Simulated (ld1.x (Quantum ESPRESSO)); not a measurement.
**An ultrasoft potential for Yb, from input to tests**

Task: generate the file, and judge it by its errors in other configurations, its logarithmic derivatives, its ghosts and its cutoff.

The numbers are computed with ld1.x (Quantum ESPRESSO) 7.5 (PBE, scalar-relativistic, spin-unpolarised reference atom).

## (1) Starting point

Typed settings, in words:

```json
{
  "element": "ytterbium (Yb, Z = 70)",
  "type": "ultrasoft",
  "frozen core": "[Kr]",
  "valence charge": "34",
  "reference configuration": "4d10 4f14 5s2 5p6 5d0 6s2 6p0",
  "partial waves": "5s (bound): rcut 1.55, rcutus 1.70 bohr; 6s (bound): rcut 1.55, rcutus 1.70 bohr; 5p (bound): rcut 2.40, rcutus 2.80 bohr; 6p (bound, empty): rcut 2.40, rcutus 2.80 bohr; 4d (bound): rcut 0.80, rcutus 0.90 bohr; 5d (bound, empty): rcut 0.80, rcutus 0.90 bohr; 4f (bound): rcut 1.25, rcutus 1.30 bohr; 4f channel at 0.55 Ry: rcut 1.25, rcutus 1.30 bohr",
  "local potential": "all-electron potential smoothed inside 0.75 bohr (lloc = -1)",
  "core correction": "not asked for",
  "augmentation charge": "PSQ, inside the norm-conserving radii"
}
```

The outer shells as boxes (Hund's rule for the drawing; the calculation is spin-unpolarised):

```
[Kr] core
4d [↑↓][↑↓][↑↓][↑↓][↑↓]
4f [↑↓][↑↓][↑↓][↑↓][↑↓][↑↓][↑↓]
5s [↑↓]
5p [↑↓][↑↓][↑↓]
5d [  ][  ][  ][  ][  ]
6s [↑↓]
6p [  ][  ][  ]
```

## (2) The generation run

The input, Yb.in:

```
 &input
   title='Yb', zed=70., rel=1, dft='PBE', iswitch=3,
   config='[Xe] 4f14 5d0 6s2 6p0',
   nld=4, rlderiv=3.05, eminld=-15.0, emaxld=5.0, deld=0.04
 /
 &inputp
   pseudotype=3, tm=.true., lloc=-1, rcloc=0.75,
   nlcc=.false.,
   which_augfun='PSQ', rmatch_augfun_nc=.true.,
   file_pseudopw='Yb.UPF', file_wfcaegen='ae.wfc', file_wfcncgen='nc.wfc', file_beta='beta', file_chi='chi', file_wfcusgen='us.wfc'
 /
8
5S  1  0   2.00   0.00  1.55  1.70  0.0
6S  2  0   2.00   0.00  1.55  1.70  0.0
5P  2  1   6.00   0.00  2.40  2.80  0.0
6P  3  1   0.00   0.00  2.40  2.80  0.0
4D  3  2  10.00   0.00  0.80  0.90  0.0
5D  4  2   0.00   0.00  0.80  0.90  0.0
4F  4  3  14.00   0.00  1.25  1.30  0.0
4F  4  3   0.00   0.55  1.25  1.30  0.0
 &test
   configts(1)='4d10 4f14 5s2 5p6 5d0 6s2 6p0'
 /
```

The run is started by

```bash
$ ld1.x < Yb.in > Yb.out
```

Output in Yb.out (without the banner and most projector matrices):

```text
     Program LD1 v.7.5
     --------------------------- All-electron run ----------------------------

     Yb
     scalar relativistic calculation

     atomic number is 70.00
     dft =PBE   lsd =0 sic =0 latt =0  beta=0.20 tr2=1.0E-14
     Exchange-correlation= PBE
                           (   1   4   3   4   0   0   0)
     mesh =1269 r(mesh) =  99.63413 a.u. xmin = -7.00 dx = 0.01250
     1 Ry =  13.60569312 eV, c = 137.03599908

     n l     nl                  e(Ry)          e(Ha)          e(eV)
     1 0     1S 1( 2.00)     -4501.4844     -2250.7422    -61245.8154
     2 0     2S 1( 2.00)      -762.6556      -381.3278    -10376.4579
     2 1     2P 1( 6.00)      -672.0889      -336.0445     -9144.2359
     3 0     3S 1( 2.00)      -171.9014       -85.9507     -2338.8370
     3 1     3P 1( 6.00)      -144.6057       -72.3028     -1967.4603
     4 0     4S 1( 2.00)       -33.8182       -16.9091      -460.1197
     4 1     4P 1( 6.00)       -24.8609       -12.4305      -338.2503
     3 2     3D 1(10.00)      -111.3992       -55.6996     -1515.6638
     5 0     5S 1( 2.00)        -4.0368        -2.0184       -54.9231
     5 1     5P 1( 6.00)        -2.0154        -1.0077       -27.4211
     4 2     4D 1(10.00)       -13.0777        -6.5388      -177.9311
     4 3     4F 1(14.00)        -0.2214        -0.1107        -3.0118
     5 2     5D 1( 0.00)        -0.0489        -0.0245        -0.6658
     6 0     6S 1( 2.00)        -0.2880        -0.1440        -3.9184
     6 1     6P 1( 0.00)        -0.0813        -0.0406        -1.1057

     final scf error:  2.3E-15 reached in  38 iterations

     Etot =  -28119.618122 Ry,  -14059.809061 Ha, -382586.894903 eV

     Ekin =   30648.268580 Ry,   15324.134290 Ha,  416990.937056 eV
     Encl =  -69224.606105 Ry,  -34612.303052 Ha, -941848.747218 eV
     Eh   =   11042.278697 Ry,    5521.139348 Ha,  150237.855324 eV
     Exc  =    -585.559294 Ry,    -292.779647 Ha,   -7966.940066 eV

     normalization and overlap integrals

     s(1S/1S) =  1.000000  <r> =   0.0197  <r2> =    0.0005  r(max) =   0.0123
     s(2S/2S) =  1.000000  <r> =   0.0833  <r2> =    0.0082  r(max) =   0.0708
     s(2P/2P) =  1.000000  <r> =   0.0741  <r2> =    0.0067  r(max) =   0.0572
     s(3S/3S) =  1.000000  <r> =   0.2167  <r2> =    0.0537  r(max) =   0.1997
     s(3P/3P) =  1.000000  <r> =   0.2162  <r2> =    0.0542  r(max) =   0.1972
     s(4S/4S) =  1.000000  <r> =   0.4879  <r2> =    0.2688  r(max) =   0.4557
     s(4P/4P) =  1.000000  <r> =   0.5182  <r2> =    0.3057  r(max) =   0.4790
     s(3D/3D) =  1.000000  <r> =   0.1961  <r2> =    0.0451  r(max) =   0.1595
     s(5S/5S) =  1.000000  <r> =   1.2082  <r2> =    1.6466  r(max) =   1.0661
     s(5P/5P) =  1.000000  <r> =   1.4508  <r2> =    2.4071  r(max) =   1.2386
     s(4D/4D) =  1.000000  <r> =   0.5600  <r2> =    0.3644  r(max) =   0.4912
     s(4F/4F) =  1.000001  <r> =   0.7913  <r2> =    0.8865  r(max) =   0.4851
     s(5D/5D) =  1.000000  <r> =   3.9147  <r2> =   20.6167  r(max) =   2.1202
     s(6S/6S) =  1.000000  <r> =   3.9257  <r2> =   17.6385  r(max) =   3.2838
     s(6P/6P) =  1.000000  <r> =   5.8547  <r2> =   39.8916  r(max) =   4.6600

     ------------------------ End of All-electron run ------------------------

     --------------------- Generating US pseudopotential ---------------------

      Generating local potential from pseudized AE potential:
      Matching radius rcloc =   0.7500

      Local pseudo, rcloc= 0.742 Estimated cut-off energy=    45.12 Ry
      Wfc-us  5S rcutus= 1.693  Estimated cut-off energy=    18.46 Ry
      Wfc-us  6S rcutus= 1.693  Estimated cut-off energy=    34.88 Ry
      Wfc-us  5P rcutus= 2.791  Estimated cut-off energy=    11.25 Ry
      Wfc-us  6P rcutus= 2.791  Estimated cut-off energy=    21.15 Ry
      Wfc-us  4D rcutus= 0.906  Estimated cut-off energy=   148.48 Ry
      Wfc-us  5D rcutus= 0.906  Estimated cut-off energy=   259.70 Ry
      Wfc-us  4F rcutus= 1.286  Estimated cut-off energy=    96.24 Ry
      Wfc-us  4F rcutus= 1.286  Estimated cut-off energy=   115.36 Ry

     Q pseudized with Bessel functions
     Expected ecutrho=     713.1029 due to l1=  2   l2=  3

     ------------------- End of pseudopotential generation -------------------

     [... the all-electron block is printed once more ...]


     Computing logarithmic derivative in   3.06569
     Computing logarithmic derivative in   3.06569
     Computing the partial wave expansion
     R is outside the sphere for l=    0 j= 0.00
     R is outside the sphere for l=    0 j= 0.00
     R is outside the sphere for l=    1 j= 0.00
     R is outside the sphere for l=    1 j= 0.00
     R is outside the sphere for l=    2 j= 0.00
     R is outside the sphere for l=    2 j= 0.00
     R is outside the sphere for l=    3 j= 0.00
     R is outside the sphere for l=    3 j= 0.00

     ---------------------- Testing the pseudopotential ----------------------

     Yb
     scalar relativistic calculation

     atomic number is 70.00   valence charge is 34.00
     dft =PBE   lsd =0 sic =0 latt =0  beta=0.20 tr2=1.0E-14
     mesh =1269 r(mesh) =  99.63413 xmin = -7.00 dx = 0.01250

     n l     nl             e AE (Ry)        e PS (Ry)    De AE-PS (Ry)
     3 2     4D   1(10.00)      -13.07770      -13.07774        0.00004
     4 3     4F   1(14.00)       -0.22136       -0.22134       -0.00002
     1 0     5S   1( 2.00)       -4.03678       -4.03672       -0.00005
     2 1     5P   1( 6.00)       -2.01541       -2.01537       -0.00004
     4 2     5D   1( 0.00)       -0.04894       -0.04887       -0.00006
     2 0     6S   1( 2.00)       -0.28800       -0.28799       -0.00001
     3 1     6P   1( 0.00)       -0.08127       -0.08126       -0.00000

     eps = 5.6E-15  iter = 13

     Etot =  -28119.618122 Ry,  -14059.809061 Ha, -382586.894903 eV
     Etotps = -1445.682748 Ry,    -722.841374 Ha,  -19669.515819 eV

     Ekin =     274.343058 Ry,     137.171529 Ha,    3732.627452 eV
     Encl =   -3890.294971 Ry,   -1945.147486 Ha,  -52930.159534 eV
     Ehrt =    1321.224529 Ry,     660.612265 Ha,   17976.175490 eV
     Ecxc =     -97.423193 Ry,     -48.711596 Ha,   -1325.510062 eV
     Epseu=     946.467829 Ry,     473.233915 Ha,   12877.350835 eV

     ---------------------- End of pseudopotential test ----------------------
```

Wall time 6.3 s (1 thread of Neoverse-V1, shared host). This counts the later configuration tests of the new file too.

All-electron and pseudo partial waves u(r) = r·R(r), from the program's wave files:

```tsv
r (bohr)	5d AE	5d PS	6p AE	6p PS
0.140	0.1127	-0.0481	0.0602	0.0224
0.280	-0.0796	-0.2521	-0.0337	0.0857
0.420	-0.1803	-0.3987	-0.0941	0.1797
0.560	-0.1228	-0.2768	-0.0344	0.2889
0.700	-0.0026	-0.0384	0.0553	0.3958
0.840	0.1213	0.1209	0.1247	0.4834
0.980	0.2272	0.2272	0.1616	0.5384
1.120	0.3106	0.3106	0.1694	0.5530
1.260	0.3729	0.3729	0.1550	0.5256
1.400	0.4178	0.4178	0.1258	0.4610
1.540	0.4487	0.4487	0.0873	0.3689
1.680	0.4691	0.4691	0.0438	0.2614
1.820	0.4815	0.4815	-0.0017	0.1510
1.960	0.4881	0.4881	-0.0473	0.0483
2.100	0.4903	0.4903	-0.0915	-0.0399
2.240	0.4895	0.4895	-0.1335	-0.1108
2.380	0.4864	0.4864	-0.1731	-0.1657
2.520	0.4818	0.4818	-0.2098	-0.2084
2.660	0.4762	0.4762	-0.2436	-0.2435
2.800	0.4699	0.4699	-0.2744	-0.2744
2.940	0.4631	0.4631	-0.3025	-0.3025
3.080	0.4559	0.4559	-0.3278	-0.3278
3.220	0.4485	0.4485	-0.3504	-0.3504
3.360	0.4408	0.4408	-0.3704	-0.3704
3.500	0.4329	0.4329	-0.3878	-0.3878
3.640	0.4247	0.4247	-0.4027	-0.4027
```

## (3) Transferability test

The input, Yb.test.in:

```
 &input
   title='Yb', zed=70., rel=1, dft='PBE', iswitch=2,
   config='[Xe] 4f14 5d0 6s2 6p0'
 /
 &test
   file_pseudo='Yb.UPF', nconf=8,
   configts(1)='4d10 4f14 5s2 5p6 5d0 6s2 6p0',
   configts(2)='4d10 4f14 5s2 5p6 5d0 6s1 6p0',
   configts(3)='4d10 4f14 5s2 5p6 5d0 6s0 6p0',
   configts(4)='4d10 4f13 5s2 5p6 5d0 6s0 6p0',
   configts(5)='4d10 4f12 5s2 5p6 5d0 6s0 6p0',
   configts(6)='4d10 4f14 5s2 5p6 5d1 6s1 6p0',
   configts(7)='4d10 4f14 5s2 5p6 5d0.5 6s1.5 6p0',
   configts(8)='4d10 4f14 5s2 5p6 5d0 6s1.5 6p0'
 /
```

The run is started by

```bash
$ ld1.x < Yb.test.in > Yb.test.out
```

Yb.test.out, the pseudopotential blocks:

```text
     ---------------------- Testing the pseudopotential ----------------------

     Yb
     scalar relativistic calculation

     atomic number is 70.00   valence charge is 34.00
     dft =PBE   lsd =0 sic =0 latt =0  beta=0.20 tr2=1.0E-14
     mesh =1269 r(mesh) =  99.63413 xmin = -7.00 dx = 0.01250

     n l     nl             e AE (Ry)        e PS (Ry)    De AE-PS (Ry)
     3 2     4D   1(10.00)      -13.07770      -13.07774        0.00004
     4 3     4F   1(14.00)       -0.22136       -0.22134       -0.00002
     1 0     5S   1( 2.00)       -4.03678       -4.03672       -0.00005
     2 1     5P   1( 6.00)       -2.01541       -2.01537       -0.00004
     4 2     5D   1( 0.00)       -0.04894       -0.04887       -0.00006
     2 0     6S   1( 2.00)       -0.28800       -0.28799       -0.00001
     3 1     6P   1( 0.00)       -0.08127       -0.08126       -0.00000

     eps = 5.6E-15  iter = 13

     Etot =  -28119.618122 Ry,  -14059.809061 Ha, -382586.894904 eV
     Etotps = -1445.682748 Ry,    -722.841374 Ha,  -19669.515819 eV

     Ekin =     274.343058 Ry,     137.171529 Ha,    3732.627452 eV
     Encl =   -3890.294971 Ry,   -1945.147486 Ha,  -52930.159534 eV
     Ehrt =    1321.224529 Ry,     660.612265 Ha,   17976.175490 eV
     Ecxc =     -97.423193 Ry,     -48.711596 Ha,   -1325.510062 eV
     Epseu=     946.467829 Ry,     473.233915 Ha,   12877.350835 eV

     ---------------------- End of pseudopotential test ----------------------

     ---------------------- Testing the pseudopotential ----------------------

     Yb
     [...]
     n l     nl             e AE (Ry)        e PS (Ry)    De AE-PS (Ry)
     3 2     4D   1(10.00)      -13.57108      -13.56562       -0.00546  !
     4 3     4F   1(14.00)       -0.71593       -0.71528       -0.00064
     1 0     5S   1( 2.00)       -4.53711       -4.53822        0.00111
     2 1     5P   1( 6.00)       -2.51482       -2.51460       -0.00022
     4 2     5D   1( 0.00)       -0.47471       -0.47445       -0.00026
     2 0     6S   1( 1.00)       -0.68165       -0.68161       -0.00005
     3 1     6P   1( 0.00)       -0.40642       -0.40712        0.00069

     eps = 2.0E-15  iter = 15

     Etot =  -28119.138079 Ry,  -14059.569039 Ha, -382580.363581 eV
     Etotps = -1445.202519 Ry,    -722.601260 Ha,  -19662.981979 eV
     dEtot_ae =       0.480043 Ry
     dEtot_ps =       0.480228 Ry,   Delta E=      -0.000185 Ry

     [...]
     ---------------------- End of pseudopotential test ----------------------

     ---------------------- Testing the pseudopotential ----------------------

     Yb
     [...]
     n l     nl             e AE (Ry)        e PS (Ry)    De AE-PS (Ry)
     3 2     4D   1(10.00)      -14.15022      -14.14098       -0.00924  !
     4 3     4F   1(14.00)       -1.29606       -1.29736        0.00130
     1 0     5S   1( 2.00)       -5.12455       -5.12860        0.00405
     2 1     5P   1( 6.00)       -3.09810       -3.09886        0.00076
     4 2     5D   1( 0.00)       -0.98342       -0.98218       -0.00123
     2 0     6S   1( 0.00)       -1.12126       -1.12156        0.00030
     3 1     6P   1( 0.00)       -0.76823       -0.76738       -0.00084

     eps = 9.7E-15  iter = 11

     Etot =  -28118.238053 Ry,  -14059.119027 Ha, -382568.118113 eV
     Etotps = -1444.302017 Ry,    -722.151008 Ha,  -19650.730014 eV
     dEtot_ae =       1.380069 Ry
     dEtot_ps =       1.380731 Ry,   Delta E=      -0.000663 Ry

     [...]
     ---------------------- End of pseudopotential test ----------------------
```

5 tests gave no usable energy difference (4d10 4f13 5s2 5p6 5d0 6s0 6p0; 4d10 4f12 5s2 5p6 5d0 6s0 6p0; 4d10 4f14 5s2 5p6 5d1 6s1 6p0; 4d10 4f14 5s2 5p6 5d0.5 6s1.5 6p0; others); the test run stopped with "negative rho".

Excitation and ionisation energies from 4d10 4f14 5s2 5p6 5d0 6s2 6p0, with the error of the potential. The frozen-core shift comes from a second all-electron run, not shown, with the core orbitals held at their reference shape; it is that run's ΔE less the relaxed one.

| valence configuration | charge | ΔE all-electron (eV) | error AE − PS (meV) | frozen-core shift (meV) |
| --- | --- | --- | --- | --- |
| 4d10 4f14 5s2 5p6 5d0 6s1 6p0 | +1 | 6.531 | -2.5 | +3.8 |
| 4d10 4f14 5s2 5p6 5d0 6s0 6p0 | +2 | 18.777 | -9.0 | +9.8 |

## (4) Does it scatter like the atom?

Taken from the files of the generation run. The phase is arctan(r·u′/u) with u = r·R, unwrapped, with energies in Ry. A pole is an energy at which the radial function vanishes at the test radius. The pseudo phase is shifted by a multiple of π to meet the all-electron one at the reference energy. Levels narrower than the energy grid can be missing from the poles. Left out: s, p, d, where the overlap operator is not positive , so their phases aren't trusted. The last column is the largest difference on the grid between −1 and +1 Ry.

| channel | radius (bohr) | reference (Ry) | poles AE | poles PS | window around the reference with phases within 0.05 rad (Ry) | largest difference near zero (rad) |
| --- | --- | --- | --- | --- | --- | --- |
| f | 3.07 | -0.22 | -0.22, 3.31 | -0.22, 3.31 | the whole range | 0.000 |

Phases (rad) along the scan:

```tsv
E (Ry)	f AE	f PS
-15.00	1.488	1.488
-14.04	1.486	1.486
-13.08	1.483	1.483
-12.12	1.480	1.480
-11.16	1.476	1.476
-10.20	1.472	1.472
-9.24	1.467	1.467
-8.28	1.462	1.462
-7.32	1.456	1.456
-6.36	1.448	1.448
-5.40	1.439	1.439
-4.44	1.427	1.427
-3.48	1.412	1.412
-2.52	1.390	1.390
-1.56	1.357	1.357
-0.60	1.287	1.287
0.36	-1.951	-1.951
1.32	-2.690	-2.690
2.28	-4.441	-4.441
3.24	-4.702	-4.702
4.20	-4.844	-4.843
```

## (5) Cutoff and ghost test in a Bessel basis

This step uses the generator's waves and projectors in a separate script. Basis: spherical Bessel functions vanishing at 20 bohr, q² up to the cutoff; potential fixed at the reference.

No cutoffs are read. The overlap operator is not positive in s, p, d (lowest eigenvalue -337.460), so the test is not defined there. The ghost test is not conclusive.

## (6) Outcome

| quantity | value |
| --- | --- |
| cutoffs | not determined |
| bound ghosts | not determined |
| largest test error (AE − PS) | -9.0 meV, for 4d10 4f14 5s2 5p6 5d0 6s0 6p0 (5 tests unsolved) |
| largest phase difference near zero energy, channels read | 0.000 rad |
| lowest eigenvalue of the overlap (Bessel basis) | -337.460 (d) |
| density cutoff estimated by the generator | 713 Ry |

What this shows: The overlap operator is not positive definite in s, p, d, so a plane-wave run would break down once the basis is large enough. By total energies transferability is good where solved: the largest error is 9.0 meV on 18.8 eV, for 4d10 4f14 5s2 5p6 5d0 6s0 6p0. Freezing the core accounts for most of it. The test run broke off, so later configurations gave nothing; the verdict rests on few tests. No cutoffs are read. Ghosts could not be judged. Near zero energy the phases of the channels with partial waves that could be evaluated agree within 0.001 rad. All of this concerns the isolated atom, not yet a solid.
